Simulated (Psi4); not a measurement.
# SiCl3F (trichlorofluorosilane): HF/STO-3G

What is the energy change on altering one bond length of SiCl3F (trichlorofluorosilane) at HF/STO-3G? 

The results are computed with Psi4 1.11.

### 1 The molecule

SiCl3F: 5 atoms, total charge 0, spin state singlet. SMILES: `F[Si](Cl)(Cl)Cl`. The coordinates come from a PBE0-D4/def2-TZVP relaxation.

Bond lengths: F1–Si2 1.575 Å, Si2–Cl3 2.014 Å, Si2–Cl4 2.014 Å, Si2–Cl5 2.014 Å. Angles: F1–Si2–Cl3 108.4°, F1–Si2–Cl4 108.4°, F1–Si2–Cl5 108.4°, Cl3–Si2–Cl4 110.6°, Cl3–Si2–Cl5 110.6°, Cl4–Si2–Cl5 110.6°.

### 2 Energy and gradient at HF/STO-3G

Input file input.inp:

```
memory 2200 MB

molecule geom {
  0 1
  F      0.865040    -0.916770     1.050170
  Si     0.034630    -0.036690     0.042040
  Cl    -1.606480     0.640470     0.993830
  Cl    -0.482630    -1.187850    -1.527970
  Cl     1.189430     1.500840    -0.558060
  symmetry c1
}

set basis STO-3G
set puream true
set e_convergence 1e-09
set d_convergence 1e-08
set scf_type pk

result, w = gradient('hf', return_wfn=True)
oeprop(w, 'WIBERG_LOWDIN_INDICES', 'DIPOLE', 'QUADRUPOLE')
```

On the command line:

```sh
$ psi4 -i input.inp -o input.out -n 1
```

input.out:

```text
[...]
  Running in c1 symmetry.
[...]
  Nuclear repulsion =  451.587218960179257
[...]
  Multiplicity = 1
[...]
  Nalpha       = 37
  Nbeta        = 37
[...]
    Number of basis functions: 41
[...]
   @RHF iter   1: -1747.38691160335816   -1.22958e+00   1.02206e-02 ADIIS/DIIS
[...]
   @RHF iter   9: -1747.55861380740816   -7.50333e-12   9.38041e-09 DIIS
[...]
    Orbital Energies [Eh]
    ---------------------
    Doubly Occupied:
       1A   -103.717456     2A   -103.717451     3A   -103.717449
       4A    -68.255770     5A    -25.962729     6A    -10.406855
       7A    -10.406635     8A    -10.406633     9A     -7.850877
      10A     -7.850598    11A     -7.850596    12A     -7.844706
      13A     -7.844692    14A     -7.844688    15A     -7.844688
      16A     -7.844517    17A     -7.844517    18A     -6.220584
      19A     -4.246519    20A     -4.246519    21A     -4.245935
      22A     -1.553086    23A     -1.115002    24A     -1.057342
      25A     -1.057340    26A     -0.695414    27A     -0.593264
      28A     -0.593263    29A     -0.576007    30A     -0.494823
      31A     -0.494821    32A     -0.451363    33A     -0.451361
      34A     -0.450292    35A     -0.435153    36A     -0.435151
[...]
  @RHF Final Energy: -1747.55861380740816
   => Energetics <=
    Nuclear Repulsion Energy =            451.5872189601792570
    One-Electron Energy =               -3324.1742228096254621
    Two-Electron Energy =                1125.0283900420381542
    Total Energy =                      -1747.5586138074081646
[...]
  -Total Gradient:
     Atom            X                  Y                   Z
    ------   -----------------  -----------------  -----------------
       1       -0.008238036351     0.008730986111    -0.010002141613
       2       -0.009596528172     0.010170681057    -0.011654423941
       3        0.026351257977    -0.011341764272    -0.013992587630
       4        0.008799221431     0.017219541491     0.025401523854
       5       -0.017315914916    -0.024779444378     0.010247629304
[...]
 Multipole Moments:
 ------------------------------------------------------------------------------------
     Multipole            Electronic (a.u.)      Nuclear  (a.u.)        Total (a.u.)
 ------------------------------------------------------------------------------------
 L = 1.  Multiply by 2.5417464519 to convert [e a0] to [Debye]
 Dipole X            :          0.5702545           -0.3311685            0.2390859
 Dipole Y            :         -0.6043057            0.3509818           -0.2533240
 Dipole Z            :          0.6922720           -0.4020455            0.2902264
 Magnitude           :                                                    0.4533944
 L = 2.  Multiply by 1.3450342976 to convert [e a0^2] to [Debye ang]
 Quadrupole XX       :       -319.5271566          278.4315604          -41.0955962
 Quadrupole XY       :        -58.5727594           57.6837700           -0.8889894
[...]
```

It took 2.7 s on 1 thread of Intel Xeon 6975P-C (Granite Rapids), shared host; peak memory 0.18 GiB.

### 3 The distorted shape

Input file run.py:

```python
import numpy as np
from ase.calculators.psi4 import Psi4
from ase import Atoms

atoms = Atoms(['F', 'Si', 'Cl', 'Cl', 'Cl'], positions=[
    [1.485752, 0.464623, 2.934183],
    [0.655342, 1.344703, 1.926053],
    [-0.985768, 2.021863, 2.877843],
    [-0.482630, -1.187850, -1.527970],
    [1.810142, 2.882233, 1.325953],
])
calc = Psi4(atoms=atoms, method='hf', basis='STO-3G', memory='2200MB', num_threads=1, charge=0, multiplicity=1, label='cl3fsi')
calc.psi4.set_options({'puream': True, 'e_convergence': 1e-09, 'd_convergence': 1e-08, 'scf_type': 'pk'})
atoms.calc = calc

forces = atoms.get_forces()
print(f'energy: {atoms.get_potential_energy():.6f} eV')
print('forces / eV A^-1')
print(np.round(forces, 5))
```

On the command line:

```sh
$ python run.py
```

cl3fsi.dat:

```text
[...]
  Running in c1 symmetry.
[...]
  Nuclear repulsion =  369.002654613410812
[...]
  Multiplicity = 1
[...]
  Nalpha       = 37
  Nbeta        = 37
[...]
    Number of basis functions: 41
[...]
   @RHF iter   1: -1746.99490102464119   -1.21350e+00   1.08996e-02 ADIIS/DIIS
[...]
   @RHF iter  39: -1747.27850340853274   -7.98082e-11   3.05347e-09 DIIS
[...]
    Orbital Energies [Eh]
    ---------------------
    Doubly Occupied:
       1A   -103.774767     2A   -103.774763     3A   -103.494573
       4A    -68.251127     5A    -26.033336     6A    -10.460805
       7A    -10.460662     8A    -10.196928     9A     -7.904790
      10A     -7.904619    11A     -7.898802    12A     -7.898762
      13A     -7.898491    14A     -7.898449    15A     -7.639886
      16A     -7.636259    17A     -7.636258    18A     -6.225269
      19A     -4.249494    20A     -4.249037    21A     -4.247615
      22A     -1.603201    23A     -1.134433    24A     -1.095276
      25A     -0.846412    26A     -0.730055    27A     -0.634020
      28A     -0.615935    29A     -0.598759    30A     -0.522571
      31A     -0.509275    32A     -0.492727    33A     -0.484079
      34A     -0.475954    35A     -0.288981    36A     -0.288954
[...]
  @RHF Final Energy: -1747.27850340853274
   => Energetics <=
    Nuclear Repulsion Energy =            369.0026546134108116
    One-Electron Energy =               -3160.0273769931386596
    Two-Electron Energy =                1043.7462189711950487
    Total Energy =                      -1747.2785034085327425
[...]
 Multipole Moments:
 ------------------------------------------------------------------------------------
     Multipole            Electronic (a.u.)      Nuclear  (a.u.)        Total (a.u.)
 ------------------------------------------------------------------------------------
 L = 1.  Multiply by 2.5417464519 to convert [e a0] to [Debye]
 Dipole X            :          1.1573195           -0.2871245            0.8701950
 Dipole Y            :          0.7934844            0.4490016            1.2424860
 Dipole Z            :          2.5248050           -0.2683612            2.2564439
 Magnitude           :                                                    2.7189244
[...]
  -Total Gradient:
     Atom            X                  Y                   Z
    ------   -----------------  -----------------  -----------------
       1       -0.006387574497     0.012547405726    -0.004553285978
       2        0.000511830843     0.027223023205     0.016012478931
       3        0.028717650391    -0.007302764584    -0.011348605677
       4       -0.004838381387    -0.010786089340    -0.014695727982
       5       -0.018003525378    -0.021681575050     0.014585140676
[...]
```

On the terminal:

```text
energy: -47545.869848 eV
forces / eV A^-1
[[ 0.32846 -0.64521  0.23414]
 [-0.02632 -1.39986 -0.82339]
 [-1.47672  0.37552  0.58357]
 [ 0.2488   0.55464  0.75568]
 [ 0.92578  1.11491 -0.75   ]]
```

Run time: 3 s. Hardware: 1 thread of Intel Xeon 6975P-C (Granite Rapids), shared host; peak memory 0.2 GiB.

### 4 Summary of results

Level: HF/STO-3G.

| quantity | value |
| --- | --- |
| first shape: total energy | -1747.55861 Eh |
| first shape: dipole moment | 1.15 D |
| first shape: HOMO energy | -11.83 eV |
| first shape: LUMO energy | 5.99 eV |
| first shape: HOMO–LUMO gap | 17.82 eV |
| first shape: largest force on an atom | 1.642 eV/Å |
| distorted shape: total energy | -1747.27850 Eh |
| distorted shape: dipole moment | 6.91 D |
| distorted shape: HOMO energy | -5.77 eV |
| distorted shape: LUMO energy | -2.08 eV |
| distorted shape: HOMO–LUMO gap | 3.70 eV |
| distorted shape: largest force on an atom | 1.632 eV/Å |
| energy change with the Si2–Cl4 bond stretched from 2.014 to 4.432 Å | 7.622 eV |

**Reading.** One bond (distorted shape) is far stretched, which a spin-restricted single reference describes badly; a broken-symmetry solution may lie lower. With the Si2–Cl4 bond stretched from 2.014 to 4.432 Å the energy rises by 7.62 eV (735 kJ/mol). The first shape isn't relaxed at this level, so the change isn't measured from a minimum. A restricted reference can't describe the breaking bond well at this length. The minimal basis adds a large error of its own. The largest force (first shape) is 1.64 eV/Å: the shape isn't a stationary point for this species at this level.
